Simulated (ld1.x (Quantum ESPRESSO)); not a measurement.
# Pseudopotential generation for neodymium: PAW, PBE

Aim: build the potential from the settings below, then test how well it stands in for the atom: other configurations, scattering, ghost states and the plane-wave cutoff that it needs.

The numbers are computed with ld1.x (Quantum ESPRESSO) 7.5 (PBE, scalar-relativistic, spin-unpolarised reference atom).

## 1. The atom and the settings

Typed settings, in words:

```json
{
 "element": "neodymium (Nd, Z = 60)",
 "type": "PAW",
 "frozen core": "[Kr]",
 "valence charge": "24",
 "reference configuration": "4d10 4f4 5s2 5p6 5d0 6s1.5 6p0.5",
 "partial waves": "5s (bound): rcut 2.20, rcutus 2.95 bohr; 6s (bound): rcut 2.20, rcutus 2.95 bohr; 5p (bound): rcut 2.25, rcutus 2.35 bohr; 6p (bound): rcut 2.25, rcutus 2.35 bohr; 4d (bound): rcut 0.95, rcutus 1.25 bohr; 5d (bound, empty): rcut 0.95, rcutus 1.25 bohr; 4f (bound): rcut 1.25, rcutus 1.55 bohr; 4f channel at 4.6 Ry: rcut 1.25, rcutus 1.55 bohr",
 "local potential": "all-electron potential smoothed inside 2.90 bohr (lloc = -1)",
 "core correction": "Bessel-smoothed model core inside 0.75 bohr",
 "augmentation charge": "PSQ, inside the norm-conserving radii"
}
```

An earlier all-electron run gives the scale for the radii.

All-electron outer shells of the reference configuration (PBE, scalar-relativistic, ld1.x):

| shell | level (eV) | outermost node (bohr) | outermost maximum (bohr) |
| --- | --- | --- | --- |
| 4s | -303.48 | 0.31 | 0.57 |
| 4p | -226.57 | 0.32 | 0.59 |
| 4d | -117.27 | 0.29 | 0.62 |
| 5s | -41.09 | 0.72 | 1.32 |
| 5p | -22.71 | 0.77 | 1.50 |
| 6s | -3.85 | 1.77 | 3.78 |
| 5d | -2.39 | 0.88 | 2.21 |
| 4f | -2.36 | – | 0.67 |
| 6p | -1.52 | 2.13 | 4.98 |

## 2. The generation run

Input file Nd.in:

```
 &input
   title='Nd', zed=60., rel=1, dft='PBE', iswitch=3,
   config='[Xe] 4f4 5d0 6s1.5 6p0.5',
   nld=4, rlderiv=3.20, eminld=-11.0, emaxld=5.0, deld=0.04
 /
 &inputp
   pseudotype=3, lpaw=.true., tm=.true., lloc=-1, rcloc=2.90,
   nlcc=.true., new_core_ps=.true., rcore=0.75,
   which_augfun='PSQ', rmatch_augfun_nc=.true.,
   file_pseudopw='Nd.UPF', file_wfcaegen='ae.wfc', file_wfcncgen='nc.wfc', file_beta='beta', file_chi='chi', file_wfcusgen='us.wfc'
 /
8
5S  1  0   2.00   0.00  2.20  2.95  0.0
6S  2  0   1.50   0.00  2.20  2.95  0.0
5P  2  1   6.00   0.00  2.25  2.35  0.0
6P  3  1   0.50   0.00  2.25  2.35  0.0
4D  3  2  10.00   0.00  0.95  1.25  0.0
5D  4  2   0.00   0.00  0.95  1.25  0.0
4F  4  3   4.00   0.00  1.25  1.55  0.0
4F  4  3   0.00   4.60  1.25  1.55  0.0
 &test
   configts(1)='4d10 4f4 5s2 5p6 5d0 6s1.5 6p0.5'
 /
```

The run is started by

```console
ld1.x < Nd.in > Nd.out
```

The output, Nd.out (without the banner and most projector matrices):

```text
     Program LD1 v.7.5
     --------------------------- All-electron run ----------------------------

     Nd
     scalar relativistic calculation

     atomic number is 60.00
     dft =PBE   lsd =0 sic =0 latt =0  beta=0.20 tr2=1.0E-14
     Exchange-correlation= PBE
                           (   1   4   3   4   0   0   0)
     mesh =1257 r(mesh) = 100.04854 a.u. xmin = -7.00 dx = 0.01250
     1 Ry =  13.60569312 eV, c = 137.03599908

     n l     nl                  e(Ry)          e(Ha)          e(eV)
     1 0     1S 1( 2.00)     -3190.1635     -1595.0818    -43404.3862
     2 0     2S 1( 2.00)      -516.0225      -258.0112     -7020.8434
     2 1     2P 1( 6.00)      -461.2740      -230.6370     -6275.9525
     3 0     3S 1( 2.00)      -111.9870       -55.9935     -1523.6607
     3 1     3P 1( 6.00)       -94.7235       -47.3618     -1288.7793
     4 0     4S 1( 2.00)       -22.3052       -11.1526      -303.4784
     4 1     4P 1( 6.00)       -16.6524        -8.3262      -226.5670
     3 2     3D 1(10.00)       -70.7848       -35.3924      -963.0763
     5 0     5S 1( 2.00)        -3.0202        -1.5101       -41.0926
     5 1     5P 1( 6.00)        -1.6693        -0.8347       -22.7122
     4 2     4D 1(10.00)        -8.6195        -4.3097      -117.2742
     4 3     4F 1( 4.00)        -0.1731        -0.0865        -2.3548
     5 2     5D 1( 0.00)        -0.1755        -0.0878        -2.3883
     6 0     6S 1( 1.50)        -0.2829        -0.1415        -3.8493
     6 1     6P 1( 0.50)        -0.1117        -0.0559        -1.5202

     final scf error:  4.8E-15 reached in  40 iterations

     Etot =  -19247.891667 Ry,   -9623.945833 Ha, -261880.907283 eV

     Ekin =   20487.030162 Ry,   10243.515081 Ha,  278740.245382 eV
     Encl =  -46746.592683 Ry,  -23373.296341 Ha, -636019.794589 eV
     Eh   =    7455.892210 Ry,    3727.946105 Ha,  101442.581374 eV
     Exc  =    -444.221356 Ry,    -222.110678 Ha,   -6043.939450 eV

     normalization and overlap integrals

     s(1S/1S) =  1.000000  <r> =   0.0236  <r2> =    0.0008  r(max) =   0.0151
     s(2S/2S) =  1.000000  <r> =   0.1010  <r2> =    0.0120  r(max) =   0.0857
     s(2P/2P) =  1.000000  <r> =   0.0888  <r2> =    0.0096  r(max) =   0.0693
     s(3S/3S) =  1.000000  <r> =   0.2663  <r2> =    0.0810  r(max) =   0.2449
     s(3P/3P) =  1.000000  <r> =   0.2645  <r2> =    0.0811  r(max) =   0.2389
     s(4S/4S) =  1.000000  <r> =   0.6073  <r2> =    0.4161  r(max) =   0.5659
     s(4P/4P) =  1.000000  <r> =   0.6431  <r2> =    0.4703  r(max) =   0.5875
     s(3D/3D) =  1.000000  <r> =   0.2417  <r2> =    0.0688  r(max) =   0.1956
     s(5S/5S) =  1.000000  <r> =   1.4728  <r2> =    2.4400  r(max) =   1.3240
     s(5P/5P) =  1.000000  <r> =   1.7270  <r2> =    3.3902  r(max) =   1.5003
     s(4D/4D) =  1.000000  <r> =   0.7071  <r2> =    0.5803  r(max) =   0.6176
     s(4F/4F) =  1.000000  <r> =   1.1229  <r2> =    1.8041  r(max) =   0.6657
     s(5D/5D) =  1.000000  <r> =   3.2230  <r2> =   12.8715  r(max) =   2.2104
     s(6S/6S) =  1.000000  <r> =   4.3924  <r2> =   21.8799  r(max) =   3.7835
     s(6P/6P) =  1.000000  <r> =   6.0255  <r2> =   41.5916  r(max) =   4.9811

     ------------------------ End of All-electron run ------------------------

     --------------------- Generating PAW atomic setup --------------------

      Generating local potential from pseudized AE potential:
      Matching radius rcloc =   2.9000

      Local pseudo, rcloc= 2.874 Estimated cut-off energy=     3.01 Ry

      Computing core charge for nlcc:

       r > 0.75 : true rho core
      Core charge pseudized with two Bessel functions
      Integrated core pseudo-charge :  13.31
      Wfc-us  5S rcutus= 2.947  Estimated cut-off energy=     6.71 Ry
      Wfc-us  6S rcutus= 2.947  Estimated cut-off energy=    13.67 Ry
      Wfc-us  5P rcutus= 2.353  Estimated cut-off energy=    15.02 Ry
      Wfc-us  6P rcutus= 2.353  Estimated cut-off energy=    25.57 Ry
      Wfc-us  4D rcutus= 1.259  Estimated cut-off energy=    77.87 Ry
      Wfc-us  5D rcutus= 1.259  Estimated cut-off energy=    62.58 Ry
      Wfc-us  4F rcutus= 1.538  Estimated cut-off energy=    66.73 Ry
      Wfc-us  4F rcutus= 1.538  Estimated cut-off energy=    60.57 Ry

     Required augmentation: PSQ   radius:    2.950000

     Q pseudized with Bessel functions
     Expected ecutrho=     581.7473 due to l1=  2   l2=  3

     Estimated PAW energy = -908.036193 Ryd

     The PAW screened D coefficients
    -0.63190     1.30180     0.00000     0.00000     0.00000     0.00000
     0.00000     0.00000
     1.30180     0.93900     0.00000     0.00000     0.00000     0.00000
     0.00000     0.00000
     0.00000     0.00000    -0.51743    -0.07748     0.00000     0.00000
     0.00000     0.00000
     0.00000     0.00000    -0.07748    -0.03380     0.00000     0.00000
     0.00000     0.00000
     0.00000     0.00000     0.00000     0.00000   -13.81312    -0.62158
     0.00000     0.00000
     0.00000     0.00000     0.00000     0.00000    -0.62158    -0.23262
     0.00000     0.00000
     0.00000     0.00000     0.00000     0.00000     0.00000     0.00000
    -3.38592     0.87087
     0.00000     0.00000     0.00000     0.00000     0.00000     0.00000
     0.87087     0.55387

     The PAW descreened D coefficients (US)
     0.26371     0.04916     0.00000     0.00000     0.00000     0.00000
     0.00000     0.00000
     0.04916    -1.25346     0.00000     0.00000     0.00000     0.00000
     0.00000     0.00000
     0.00000     0.00000    -1.07436    -0.62218     0.00000     0.00000
     0.00000     0.00000
     0.00000     0.00000    -0.62218    -0.22119     0.00000     0.00000
     0.00000     0.00000
     0.00000     0.00000     0.00000     0.00000   -10.99443     0.03916
     0.00000     0.00000
     0.00000     0.00000     0.00000     0.00000     0.03916    -0.09062
     0.00000     0.00000
     0.00000     0.00000     0.00000     0.00000     0.00000     0.00000
    -0.99642     2.48325
     0.00000     0.00000     0.00000     0.00000     0.00000     0.00000
     2.48325     1.53613

     ------------------- End of pseudopotential generation -------------------

     [... the all-electron block is printed once more ...]


     Computing logarithmic derivative in   3.19608

       Warning: n=3, l=2 expected 0 nodes, found 1
       Setting wfc to zero for this iteration
       (This warning will only be printed once per wavefunction)

     Computing logarithmic derivative in   3.19608
     Computing the partial wave expansion
     R is outside the sphere for l=    0 j= 0.00
     R is outside the sphere for l=    0 j= 0.00
     R is outside the sphere for l=    1 j= 0.00
     R is outside the sphere for l=    1 j= 0.00
     R is outside the sphere for l=    2 j= 0.00
     R is outside the sphere for l=    2 j= 0.00
     R is outside the sphere for l=    3 j= 0.00
     R is outside the sphere for l=    3 j= 0.00

     ---------------------- Testing the pseudopotential ----------------------

     Nd
     scalar relativistic calculation

     atomic number is 60.00   valence charge is 24.00
     dft = SLA  PW   PBX  PBC   lsd =0 sic =0 latt =0  beta=0.20 tr2=1.0E-14
     mesh =1257 r(mesh) = 100.04854 xmin = -7.00 dx = 0.01250

     n l     nl             e AE (Ry)        e PS (Ry)    De AE-PS (Ry)
     3 2     4D   1(10.00)       -8.61949       -8.61956        0.00006
     4 3     4F   1( 4.00)       -0.17308       -0.17313        0.00006
     1 0     5S   1( 2.00)       -3.02025       -3.02029        0.00005
     2 1     5P   1( 6.00)       -1.66932       -1.66936        0.00004
     4 2     5D   1( 0.00)       -0.17554       -0.17557        0.00003
     2 0     6S   1( 1.50)       -0.28292       -0.28294        0.00002
     3 1     6P   1( 0.50)       -0.11173       -0.11174        0.00001

     eps = 3.7E-15  iter =  6

     Etot =  -19247.891667 Ry,   -9623.945833 Ha, -261880.907283 eV
     Etotps =  -908.036199 Ry,    -454.018100 Ha,  -12354.461875 eV

     Ekin =     784.584476 Ry,     392.292238 Ha,   10674.815610 eV
     Encl =   -1676.950912 Ry,    -838.475456 Ha,  -22816.079487 eV
     Ehrt =     428.551525 Ry,     214.275762 Ha,    5830.740533 eV
     Ecxc =    -444.221289 Ry,    -222.110644 Ha,   -6043.938531 eV
     (Ecc =     -39.894221 Ry,     -19.947111 Ha,    -542.788532 eV)

     ---------------------- End of pseudopotential test ----------------------
```

Run time: 4.1 s. Hardware: 1 thread of Neoverse-V1, shared host. (Generation and the later configuration tests together.)

Partial waves on a coarse radial grid (AE all-electron, PS pseudo):

| r (bohr) | 4f AE | 4f PS | 5d AE | 5d PS |
| --- | --- | --- | --- | --- |
| 0.148 | 0.1363 | 0.0014 | 0.1554 | -0.0018 |
| 0.295 | 0.5236 | 0.0202 | -0.0198 | -0.0115 |
| 0.443 | 0.8203 | 0.0874 | -0.2114 | -0.0269 |
| 0.590 | 0.9422 | 0.2183 | -0.2317 | -0.0325 |
| 0.738 | 0.9441 | 0.3948 | -0.1352 | -0.0085 |
| 0.885 | 0.8873 | 0.5629 | 0.0042 | 0.0565 |
| 1.033 | 0.8082 | 0.6700 | 0.1457 | 0.1569 |
| 1.180 | 0.7263 | 0.6908 | 0.2689 | 0.2694 |
| 1.328 | 0.6477 | 0.6452 | 0.3698 | 0.3698 |
| 1.475 | 0.5762 | 0.5763 | 0.4467 | 0.4467 |
| 1.623 | 0.5114 | 0.5114 | 0.5029 | 0.5029 |
| 1.770 | 0.4541 | 0.4541 | 0.5410 | 0.5410 |
| 1.918 | 0.4031 | 0.4031 | 0.5647 | 0.5647 |
| 2.065 | 0.3587 | 0.3587 | 0.5769 | 0.5769 |
| 2.213 | 0.3194 | 0.3194 | 0.5804 | 0.5804 |
| 2.360 | 0.2853 | 0.2853 | 0.5772 | 0.5772 |
| 2.508 | 0.2553 | 0.2553 | 0.5692 | 0.5692 |
| 2.655 | 0.2292 | 0.2292 | 0.5578 | 0.5578 |
| 2.802 | 0.2063 | 0.2063 | 0.5439 | 0.5439 |
| 2.950 | 0.1861 | 0.1861 | 0.5283 | 0.5283 |
| 3.098 | 0.1683 | 0.1683 | 0.5116 | 0.5116 |
| 3.245 | 0.1528 | 0.1528 | 0.4946 | 0.4946 |
| 3.393 | 0.1390 | 0.1390 | 0.4772 | 0.4772 |
| 3.540 | 0.1269 | 0.1269 | 0.4600 | 0.4600 |
| 3.688 | 0.1160 | 0.1160 | 0.4428 | 0.4428 |
| 3.835 | 0.1064 | 0.1064 | 0.4259 | 0.4259 |

(Part 1 of 2 ends here.)
